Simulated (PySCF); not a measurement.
# MnH₆S₆ (-2): ligand-field states, part 2 of 2

PySCF 2.14.0. Atoms count from 0. The steps go on from the part before.

## Step 5: Ligand-field states: state-averaged CASSCF (axial bond length × 1.05) in water

The job: settings as JSON, then the geometry in Å.

```
{"job": {"kind": "lf", "basis": {"metal": "x2c-TZVPall", "ligand": "x2c-SVPall"}, "nevpt": true, "solvent": "water", "reuse": true}, "charge": -2, "metal": "Mn", "open_shell": "d3"}
Mn     0.000000     0.000000     0.000000
S      0.000000     0.000000     2.383500
H      1.320000     0.000000     2.633500
S      0.000000     0.000000    -2.383500
H     -1.320000     0.000000    -2.633500
S      2.270000     0.000000     0.000000
H      2.520000     1.320000     0.000000
S     -2.270000     0.000000     0.000000
H     -2.520000    -1.320000     0.000000
S      0.000000     2.270000     0.000000
H      0.000000     2.520000     1.320000
S     -0.000000    -2.270000     0.000000
H     -0.000000    -2.520000    -1.320000
```

Level: state-averaged CASSCF of the metal d shell, SC-NEVPT2 on the averaged canonical orbitals, state-interaction spin-orbit coupling.

Output:

```text
basis functions 186, electrons 129, active (3e, 5o)
start from the orbitals of the previous structure
stage 1: DIIS on the effective Fock matrix, level shift 0.30
cycle   1  E = -3547.5044297285  dE = -3.548e+03  max|g| = 5.523e+00
cycle   2  E = -3551.1148860502  dE = -3.610e+00  max|g| = 5.455e-01
cycle   3  E = -3551.1929423790  dE = -7.806e-02  max|g| = 8.404e-01
cycle   4  E = -3550.6765978480  dE =  5.163e-01  max|g| = 1.295e+00
cycle   5  E = -3549.4840295148  dE =  1.193e+00  max|g| = 1.393e+00
cycle   6  E = -3548.4252497281  dE =  1.059e+00  max|g| = 1.582e+00
cycle   7  E = -3547.3722501933  dE =  1.053e+00  max|g| = 1.941e+00
cycle   8  E = -3547.4878491287  dE = -1.156e-01  max|g| = 1.532e+00
cycle   9  E = -3547.8556037384  dE = -3.678e-01  max|g| = 1.923e+00
cycle  10  E = -3548.2869977819  dE = -4.314e-01  max|g| = 1.927e+00
cycle  11  E = -3548.5968141611  dE = -3.098e-01  max|g| = 2.058e+00
cycle  12  E = -3549.0727497647  dE = -4.759e-01  max|g| = 1.811e+00
cycle  13  E = -3549.8182357128  dE = -7.455e-01  max|g| = 1.669e+00
cycle  14  E = -3551.2920111400  dE = -1.474e+00  max|g| = 3.610e-01
cycle  15  E = -3551.3859783136  dE = -9.397e-02  max|g| = 4.288e-01
stage 2: quasi-Newton rotations from the point of smallest gradient
cycle  17  E = -3551.3745153611  dE = -8.250e-02  max|g| = 3.472e-01
cycle  18  E = -3551.5614880915  dE = -1.870e-01  max|g| = 1.534e-01
cycle  21  E = -3551.5914656870  dE = -2.998e-02  max|g| = 9.060e-02
cycle  22  E = -3551.6143690621  dE = -2.290e-02  max|g| = 1.487e-01
cycle  23  E = -3551.6422901607  dE = -2.792e-02  max|g| = 4.185e-02
cycle  24  E = -3551.6478259814  dE = -5.536e-03  max|g| = 1.626e-02
cycle  25  E = -3551.6492350292  dE = -1.409e-03  max|g| = 1.232e-02
cycle  26  E = -3551.6494244537  dE = -1.894e-04  max|g| = 3.922e-03
cycle  27  E = -3551.6494701901  dE = -4.574e-05  max|g| = 1.143e-03
cycle  28  E = -3551.6494778362  dE = -7.646e-06  max|g| = 6.414e-04
cycle  29  E = -3551.6494799878  dE = -2.152e-06  max|g| = 1.905e-04
cycle  30  E = -3551.6494801277  dE = -1.399e-07  max|g| = 6.934e-05
cycle  31  E = -3551.6494801528  dE = -2.504e-08  max|g| = 2.768e-05
cycle  32  E = -3551.6494801564  dE = -3.652e-09  max|g| = 1.111e-05
cycle  33  E = -3551.6494801574  dE = -9.773e-10  max|g| = 4.099e-06
converged average energy = -3551.6494801574

 mult deg   label        CASSCF/cm-1   NEVPT2/cm-1
   4   1   4Ag                 0.0           0.0
   2   1   2Ag             19221.5       17542.6
   2   1   2Ag             19385.8       17578.9
   2   1   2Ag             20217.3       17995.6
   2   1   2Ag             20320.7       18060.5
   2   1   2Ag             20118.8       18073.8
   2   1   2Ag             28837.9       30924.8
   2   1   2Ag             28514.3       32686.7
   2   1   2Ag             28242.3       33247.1
   4   1   4Ag             17788.6       37461.5
   4   1   4Ag             18969.5       40063.0
   4   1   4Ag             21539.2       41628.3
   4   1   4Ag             25148.9       43279.6
   2   1   2Ag             32583.3       45653.5
   4   1   4Ag             28583.2       46536.9
   2   1   2Ag             33148.9       48956.1
   4   1   4Ag             29972.2       49392.2
   2   1   2Ag             34897.2       52375.1
   2   1   2Ag             34099.5       52664.1
   2   1   2Ag             36157.2       52877.3
   2   1   2Ag             35459.7       53095.4
   2   1   2Ag             37291.1       55303.7
   2   1   2Ag             39298.2       55978.2
   2   1   2Ag             40198.1       56561.3
   2   1   2Ag             40916.1       57930.7
   2   1   2Ag             40479.0       58100.3
   2   1   2Ag             47223.2       58896.5
   2   1   2Ag             41390.2       59135.8
   2   1   2Ag             50018.2       61471.7
   2   1   2Ag             50943.6       64270.5
   2   1   2Ag             50782.3       64909.6
   4   1   4Ag             49454.9       72020.8
   4   1   4Ag             50786.0       73934.6
   2   1   2Ag             63724.0       73940.2
   4   1   4Ag             51297.3       74495.2
   2   1   2Ag             57204.1       76029.0
   2   1   2Ag             67190.4       78618.4
   2   1   2Ag             58716.3       79494.3
   2   1   2Ag             60904.2       79991.8
   2   1   2Ag             60211.4       80850.5
   2   1   2Ag             60576.6       81220.1
   2   1   2Ag             65495.3       81692.6
   2   1   2Ag             62588.1       81786.5
   2   1   2Ag             67419.8       82938.6
   2   1   2Ag             66961.7       83301.8
   2   1   2Ag             78661.1       86258.5
   2   1   2Ag             80840.5       89311.1
   2   1   2Ag             85134.6       90220.7
   2   1   2Ag             99648.1       92434.3
   2   1   2Ag             95114.2       92967.2

spin-orbit levels / cm-1
      0.00  x2  4Ag 1.00
      0.14  x2  4Ag 1.00
  17534.02  x2  2Ag 0.96
  17568.72  x2  2Ag 0.95
  17981.52  x2  2Ag 0.82 2Ag 0.12 2Ag 0.04
  18033.04  x2  2Ag 0.60 2Ag 0.33 2Ag 0.06
  18126.70  x2  2Ag 0.54 2Ag 0.35 2Ag 0.11
  30928.41  x2  2Ag 1.00
  32690.98  x2  2Ag 1.00
  33250.64  x2  2Ag 1.00
  37456.63  x2  4Ag 1.00
  37463.63  x2  4Ag 1.00
  40054.77  x2  4Ag 0.99
  40070.65  x2  4Ag 1.00
  41623.89  x2  4Ag 1.00
  41628.55  x2  4Ag 1.00
  43294.96  x2  4Ag 1.00
  43298.26  x2  4Ag 1.00
  45666.55  x2  2Ag 1.00
  46545.46  x2  4Ag 1.00
  46550.11  x2  4Ag 1.00
  48964.02  x2  2Ag 1.00
  49397.75  x2  4Ag 1.00
  49401.70  x2  4Ag 1.00
  52370.99  x2  2Ag 0.97
  52653.83  x2  2Ag 0.88 2Ag 0.06 2Ag 0.04
  52891.63  x2  2Ag 0.87 2Ag 0.09 2Ag 0.03
  53130.56  x2  2Ag 0.93 2Ag 0.05
  55309.74  x2  2Ag 0.99
  55988.45  x2  2Ag 0.99
```

Wall time 41 s (1 thread of Arm Neoverse N1, shared host); peak memory 0.52 GiB.

Warnings kept with the result: strongly covalent, metal-shell active space is small for this complex.

From this job:

```csv
quantity,value
spin-orbit constant ζ,281 cm⁻¹
```

Powder susceptibility:

```csv
T (K),χT (cm³ K/mol),μ(eff)
2,1.858,3.85
20,1.859,3.85
100,1.860,3.86
300,1.865,3.86
```

## Step 6: Ligand-field states: state-averaged CASSCF (axial bond length × 1.1) in water

The job, as its differences from that of step 5:

```diff
@@ -2,6 +2,6 @@
 Mn     0.000000     0.000000     0.000000
-S      0.000000     0.000000     2.383500
-H      1.320000     0.000000     2.633500
-S      0.000000     0.000000    -2.383500
-H     -1.320000     0.000000    -2.633500
+S      0.000000     0.000000     2.497000
+H      1.320000     0.000000     2.747000
+S      0.000000     0.000000    -2.497000
+H     -1.320000     0.000000    -2.747000
 S      2.270000     0.000000     0.000000
```

With the program's defaults for keys left out, this is: state-averaged CASSCF of the metal d shell, SC-NEVPT2 on the averaged canonical orbitals, state-interaction spin-orbit coupling.

Output:

```text
basis functions 186, electrons 129, active (3e, 5o)
start from the orbitals of the previous structure
stage 1: DIIS on the effective Fock matrix, level shift 0.30
cycle   1  E = -3550.6623674318  dE = -3.551e+03  max|g| = 2.148e+00
cycle   2  E = -3551.4799456724  dE = -8.176e-01  max|g| = 3.749e-01
cycle   3  E = -3551.3698200849  dE =  1.101e-01  max|g| = 5.515e-01
cycle   4  E = -3551.2983577520  dE =  7.146e-02  max|g| = 5.716e-01
cycle   5  E = -3550.5341284006  dE =  7.642e-01  max|g| = 1.286e+00
cycle   6  E = -3548.6712224820  dE =  1.863e+00  max|g| = 1.676e+00
cycle   7  E = -3547.0505303511  dE =  1.621e+00  max|g| = 2.516e+00
cycle   8  E = -3546.4617493821  dE =  5.888e-01  max|g| = 2.793e+00
cycle   9  E = -3546.0788108874  dE =  3.829e-01  max|g| = 2.230e+00
cycle  10  E = -3545.7175996363  dE =  3.612e-01  max|g| = 2.091e+00
cycle  11  E = -3545.6339583072  dE =  8.364e-02  max|g| = 2.360e+00
cycle  12  E = -3545.7755489723  dE = -1.416e-01  max|g| = 2.421e+00
cycle  13  E = -3545.6557573396  dE =  1.198e-01  max|g| = 2.541e+00
cycle  14  E = -3545.7883211270  dE = -1.326e-01  max|g| = 3.161e+00
cycle  15  E = -3548.7316316369  dE = -2.943e+00  max|g| = 1.981e+00
stage 2: quasi-Newton rotations from the point of smallest gradient
cycle  18  E = -3551.5860575540  dE = -1.061e-01  max|g| = 1.651e-01
cycle  19  E = -3551.6447194432  dE = -5.866e-02  max|g| = 7.455e-02
cycle  20  E = -3551.6511175701  dE = -6.398e-03  max|g| = 4.497e-02
cycle  21  E = -3551.6549343852  dE = -3.817e-03  max|g| = 1.122e-02
cycle  22  E = -3551.6552179566  dE = -2.836e-04  max|g| = 7.214e-03
cycle  23  E = -3551.6552791271  dE = -6.117e-05  max|g| = 1.943e-03
cycle  24  E = -3551.6552905388  dE = -1.141e-05  max|g| = 1.779e-03
cycle  25  E = -3551.6552957710  dE = -5.232e-06  max|g| = 7.422e-04
cycle  26  E = -3551.6552968352  dE = -1.064e-06  max|g| = 1.658e-04
cycle  27  E = -3551.6552969760  dE = -1.408e-07  max|g| = 2.114e-04
cycle  28  E = -3551.6552970096  dE = -3.368e-08  max|g| = 6.484e-05
cycle  29  E = -3551.6552970224  dE = -1.272e-08  max|g| = 4.421e-05
cycle  30  E = -3551.6552970264  dE = -4.000e-09  max|g| = 4.250e-05
cycle  31  E = -3551.6552970278  dE = -1.424e-09  max|g| = 1.110e-05
cycle  32  E = -3551.6552970281  dE = -3.511e-10  max|g| = 1.167e-05
cycle  33  E = -3551.6552970282  dE = -9.913e-11  max|g| = 5.798e-06
converged average energy = -3551.6552970282

 mult deg   label        CASSCF/cm-1   NEVPT2/cm-1
   4   1   4Ag                 0.0           0.0
   2   1   2Ag             19198.5       17716.1
   2   1   2Ag             19484.7       17740.1
   2   1   2Ag             20383.3       17860.9
   2   1   2Ag             20280.6       17945.6
   2   1   2Ag             20120.4       18256.2
   2   1   2Ag             28337.8       31796.2
   4   1   4Ag             14482.2       34143.6
   2   1   2Ag             27593.5       36672.9
   4   1   4Ag             16498.7       38653.4
   2   1   2Ag             26632.2       38655.0
   2   1   2Ag             30302.0       39999.2
   4   1   4Ag             21304.0       40142.3
   4   1   4Ag             21990.4       42339.3
   2   1   2Ag             30980.5       44668.5
   4   1   4Ag             28455.0       46855.6
   2   1   2Ag             34619.4       48374.3
   2   1   2Ag             32202.2       49838.5
   2   1   2Ag             31773.0       50475.6
   4   1   4Ag             30625.7       51597.3
   2   1   2Ag             35894.7       52974.1
   2   1   2Ag             34517.7       53155.9
   2   1   2Ag             36962.0       53873.2
   2   1   2Ag             39511.8       56382.9
   2   1   2Ag             44184.1       57833.0
   2   1   2Ag             40008.7       58021.2
   2   1   2Ag             40976.5       58734.3
   2   1   2Ag             41585.6       60822.3
   2   1   2Ag             49784.7       62308.1
   2   1   2Ag             50629.6       65552.8
   2   1   2Ag             51027.2       67547.1
   4   1   4Ag             46557.5       68969.2
   2   1   2Ag             52203.6       69289.0
   4   1   4Ag             48720.5       72220.1
   2   1   2Ag             61097.1       72779.7
   4   1   4Ag             49383.4       73178.5
   2   1   2Ag             55247.3       74338.3
   2   1   2Ag             57418.9       77376.9
   2   1   2Ag             61556.9       77940.6
   2   1   2Ag             58404.2       78258.0
   2   1   2Ag             58689.6       78475.6
   2   1   2Ag             67386.7       79367.4
   2   1   2Ag             61376.3       79863.5
   2   1   2Ag             65520.3       81093.1
   2   1   2Ag             64129.3       81248.1
   2   1   2Ag             76701.6       83555.6
   2   1   2Ag             98764.5       86073.2
   2   1   2Ag             80348.6       88580.0
   2   1   2Ag             90192.3       88682.7
   2   1   2Ag             87163.7       88884.0

spin-orbit levels / cm-1
      0.00  x2  4Ag 1.00
      0.48  x2  4Ag 1.00
  17694.59  x2  2Ag 0.60 2Ag 0.29 2Ag 0.08
  17716.59  x2  2Ag 0.57 2Ag 0.36 2Ag 0.04
  17867.26  x2  2Ag 0.85 2Ag 0.06 2Ag 0.04
  17957.10  x2  2Ag 0.88 2Ag 0.07 2Ag 0.03
  18274.53  x2  2Ag 0.95
  31792.45  x2  2Ag 0.99
  34142.13  x2  4Ag 1.00
  34153.05  x2  4Ag 0.99
  36661.99  x2  2Ag 0.99
  38600.53  x2  4Ag 0.56 2Ag 0.44
  38636.77  x2  4Ag 0.75 2Ag 0.23
  38677.05  x2  4Ag 0.66 2Ag 0.32
  39964.17  x2  2Ag 0.77 4Ag 0.20
  40164.76  x2  4Ag 0.99
  40251.73  x2  4Ag 0.77 2Ag 0.21
  42332.11  x2  4Ag 1.00
  42339.11  x2  4Ag 1.00
  44681.44  x2  2Ag 1.00
  46861.47  x2  4Ag 1.00
  46871.61  x2  4Ag 1.00
  48375.87  x2  2Ag 1.00
  49841.28  x2  2Ag 0.98
  50490.66  x2  2Ag 0.97
  51604.42  x2  4Ag 0.99
  51615.78  x2  4Ag 0.99
  52977.70  x2  2Ag 0.99
  53155.62  x2  2Ag 0.99
  53894.79  x2  2Ag 0.99
```

Wall time 41 s (1 thread of Arm Neoverse N1, shared host); peak memory 0.52 GiB.

Warnings kept with the result: strongly covalent, metal-shell active space is small for this complex.

In short:

```csv
quantity,value
spin-orbit constant ζ,282 cm⁻¹
```

Powder susceptibility:

```csv
T (K),χT (cm³ K/mol),μ(eff)
2,1.850,3.85
20,1.858,3.85
100,1.859,3.86
300,1.864,3.86
```

## Step 7: Ligand-field states: state-averaged CASSCF (axial bond length × 1.2) in water

The job, as its differences from that of step 6:

```diff
@@ -2,6 +2,6 @@
 Mn     0.000000     0.000000     0.000000
-S      0.000000     0.000000     2.497000
-H      1.320000     0.000000     2.747000
-S      0.000000     0.000000    -2.497000
-H     -1.320000     0.000000    -2.747000
+S      0.000000     0.000000     2.724000
+H      1.320000     0.000000     2.974000
+S      0.000000     0.000000    -2.724000
+H     -1.320000     0.000000    -2.974000
 S      2.270000     0.000000     0.000000
```

Method: state-averaged CASSCF of the metal d shell, SC-NEVPT2 on the averaged canonical orbitals, state-interaction spin-orbit coupling.

Output:

```text
basis functions 186, electrons 129, active (3e, 5o)
start from the orbitals of the previous structure
stage 1: DIIS on the effective Fock matrix, level shift 0.30
cycle   1  E = -3549.7630952403  dE = -3.550e+03  max|g| = 2.760e+00
cycle   2  E = -3550.7400448116  dE = -9.769e-01  max|g| = 1.109e+00
cycle   3  E = -3550.0472818966  dE =  6.928e-01  max|g| = 1.540e+00
cycle   4  E = -3551.2413087888  dE = -1.194e+00  max|g| = 5.700e-01
cycle   5  E = -3550.9169552484  dE =  3.244e-01  max|g| = 6.216e-01
cycle   6  E = -3547.4259518934  dE =  3.491e+00  max|g| = 1.767e+00
cycle   7  E = -3544.3714097074  dE =  3.055e+00  max|g| = 2.105e+00
cycle   8  E = -3543.3460576956  dE =  1.025e+00  max|g| = 2.791e+00
cycle   9  E = -3543.1816253752  dE =  1.644e-01  max|g| = 2.648e+00
cycle  10  E = -3543.1679798591  dE =  1.365e-02  max|g| = 2.649e+00
...
cycle  37  E = -3551.6491677119  dE = -5.060e-07  max|g| = 7.481e-04
cycle  39  E = -3551.6491681655  dE = -4.536e-07  max|g| = 3.457e-04
cycle  41  E = -3551.6491682798  dE = -1.143e-07  max|g| = 1.603e-04
cycle  43  E = -3551.6491683042  dE = -2.445e-08  max|g| = 1.108e-04
cycle  44  E = -3551.6491683084  dE = -4.184e-09  max|g| = 5.886e-05
cycle  45  E = -3551.6491683148  dE = -6.395e-09  max|g| = 3.647e-05
cycle  46  E = -3551.6491683152  dE = -3.938e-10  max|g| = 3.892e-05
cycle  47  E = -3551.6491683181  dE = -2.910e-09  max|g| = 1.600e-05
cycle  48  E = -3551.6491683178  dE =  3.320e-10  max|g| = 2.440e-05
cycle  50  E = -3551.6491683178  dE = -2.638e-11  max|g| = 3.563e-05
cycle  51  E = -3551.6491683188  dE = -1.010e-09  max|g| = 5.434e-06
converged average energy = -3551.6491683188

 mult deg   label        CASSCF/cm-1   NEVPT2/cm-1
   4   1   4Ag                 0.0           0.0
   2   1   2Ag             20188.0       17911.5
   2   1   2Ag             19418.0       18002.3
   2   1   2Ag             18868.5       18061.2
   2   1   2Ag             20023.3       18238.2
   2   1   2Ag             19912.2       18649.0
   4   1   4Ag              9114.8       27573.1
   4   1   4Ag             15243.5       33354.8
   2   1   2Ag             26136.5       34130.7
   4   1   4Ag             12122.7       34736.5
   2   1   2Ag             26688.8       37555.8
   2   1   2Ag             22425.9       38316.5
   2   1   2Ag             27773.8       41059.6
   2   1   2Ag             27286.6       41300.5
   2   1   2Ag             27683.3       41393.8
   2   1   2Ag             32508.0       42486.3
   2   1   2Ag             24643.5       43145.4
   4   1   4Ag             22939.6       43973.6
   2   1   2Ag             32623.8       47092.9
   2   1   2Ag             32348.4       47875.2
   4   1   4Ag             29161.4       47908.0
   2   1   2Ag             32958.6       51260.3
   4   1   4Ag             31703.0       54690.5
   2   1   2Ag             46309.0       54713.0
   2   1   2Ag             39633.5       56909.7
   2   1   2Ag             39674.8       57185.8
   2   1   2Ag             38032.7       59039.5
   2   1   2Ag             41608.7       59955.1
   2   1   2Ag             42209.2       62462.0
   4   1   4Ag             42835.4       63574.5
   2   1   2Ag             51267.6       65762.4
   2   1   2Ag             53329.7       65882.9
   2   1   2Ag             48177.8       66277.4
   2   1   2Ag             46794.7       66292.3
   4   1   4Ag             45370.7       68467.4
   2   1   2Ag             54529.2       68586.4
   2   1   2Ag             57286.4       68940.3
   4   1   4Ag             46314.9       69700.5
   2   1   2Ag             97448.5       70981.2
   2   1   2Ag             55454.7       72000.7
   2   1   2Ag             54321.6       72272.7
   2   1   2Ag             55194.0       75137.3
   2   1   2Ag             62631.8       76930.1
   2   1   2Ag             58105.2       76970.9
   2   1   2Ag             59916.5       76998.0
   2   1   2Ag             66326.6       79228.6
   2   1   2Ag             77161.5       79343.4
   2   1   2Ag             91839.8       82829.7
   2   1   2Ag             82947.8       83554.1
   2   1   2Ag             82694.0       85803.8

spin-orbit levels / cm-1
      0.00  x2  4Ag 1.00
      0.50  x2  4Ag 1.00
  17857.40  x2  2Ag 0.74 2Ag 0.20 2Ag 0.05
  18005.70  x2  2Ag 0.66 2Ag 0.16 2Ag 0.13
  18056.38  x2  2Ag 0.74 2Ag 0.12 2Ag 0.07
  18252.07  x2  2Ag 0.86 2Ag 0.08 2Ag 0.03
  18674.95  x2  2Ag 0.95
  27570.98  x2  4Ag 1.00
  27575.18  x2  4Ag 1.00
  33324.44  x2  4Ag 0.98
  33352.94  x2  4Ag 0.99
  34120.95  x2  2Ag 0.96 4Ag 0.03
  34755.98  x2  4Ag 0.96
  34763.81  x2  4Ag 0.98
  37573.51  x2  2Ag 0.99
  38319.66  x2  2Ag 0.99
  41047.73  x2  2Ag 0.91 2Ag 0.06
  41283.18  x2  2Ag 0.70 2Ag 0.21 2Ag 0.08
  41437.32  x2  2Ag 0.76 2Ag 0.24
  42488.42  x2  2Ag 0.97
  43178.62  x2  2Ag 0.98
  43962.04  x2  4Ag 0.99
  43978.72  x2  4Ag 0.99
  47076.98  x2  2Ag 0.97
  47872.03  x2  2Ag 0.66 4Ag 0.33
  47922.14  x2  4Ag 0.91 2Ag 0.09
  47958.39  x2  4Ag 0.74 2Ag 0.24
  51263.05  x2  2Ag 1.00
  54684.70  x2  4Ag 0.95 2Ag 0.05
  54696.00  x2  4Ag 0.92 2Ag 0.08
```

It took 55 s on 1 thread of Arm Neoverse N1, shared host; peak memory 0.61 GiB.

Warnings kept with the result: an active orbital is not mainly the metal shell.

An active orbital is only 59 % metal, under the run's own bar for a metal shell, so levels, ζ, ground spin and magnetism of this run may not be those of the metal's shell and are not read here.

## Step 8: The runs side by side

From the NEVPT2 states (cm⁻¹; the spread is that of the fitted one-electron ligand-field levels):

```csv
step,setting,ground state,next state,orbital spread,Racah B,ζ,"μ(eff), 300 K"
2,as given,4Ag,2Eg at 17337,33478,881,280,3.86
4,axial bond length × 0.95,4Ag,2Ag at 16759,37928,874,277,3.86
5,axial bond length × 1.05,4Ag,2Ag at 17543,35937,899,281,3.86
6,axial bond length × 1.1,4Ag,2Ag at 17716,37765,921,282,3.86
```

## Step 9: Outcome

The summary covers parts 1 to 2.

| quantity | value |
| --- | --- |
| spin-orbit constant ζ (step 2, state-averaged CASSCF in water) | 280 cm⁻¹ |
| ground multiplicity, μ(eff) at 300 K (step 2, 6 donors at 2.27 Å) | 4, 3.86 μB |
| ground multiplicity, μ(eff) at 300 K (step 4, 6 donors at 2.16 to 2.27 Å) | 4, 3.86 μB |
| ground multiplicity, μ(eff) at 300 K (step 5, 6 donors at 2.27 to 2.38 Å) | 4, 3.86 μB |
| ground multiplicity, μ(eff) at 300 K (step 6, 6 donors at 2.27 to 2.50 Å) | 4, 3.86 μB |

**Reading.** In step 2, χT goes from 1.86 at 2 K to 1.86 cm³ K/mol at 300 K: nearly flat, so one level governs the whole range. Steps 3, 7 are set aside: its active space failed the test for the metal's shell. The spread of the ligand-field levels runs from 33478 cm⁻¹ (as given) to 37928 cm⁻¹ (axial bond length × 0.95); μ(eff) at 300 K: 3.86 μB. The bonding is strongly covalent, and an active space of the metal's shell alone is small for it, so these values are rough.
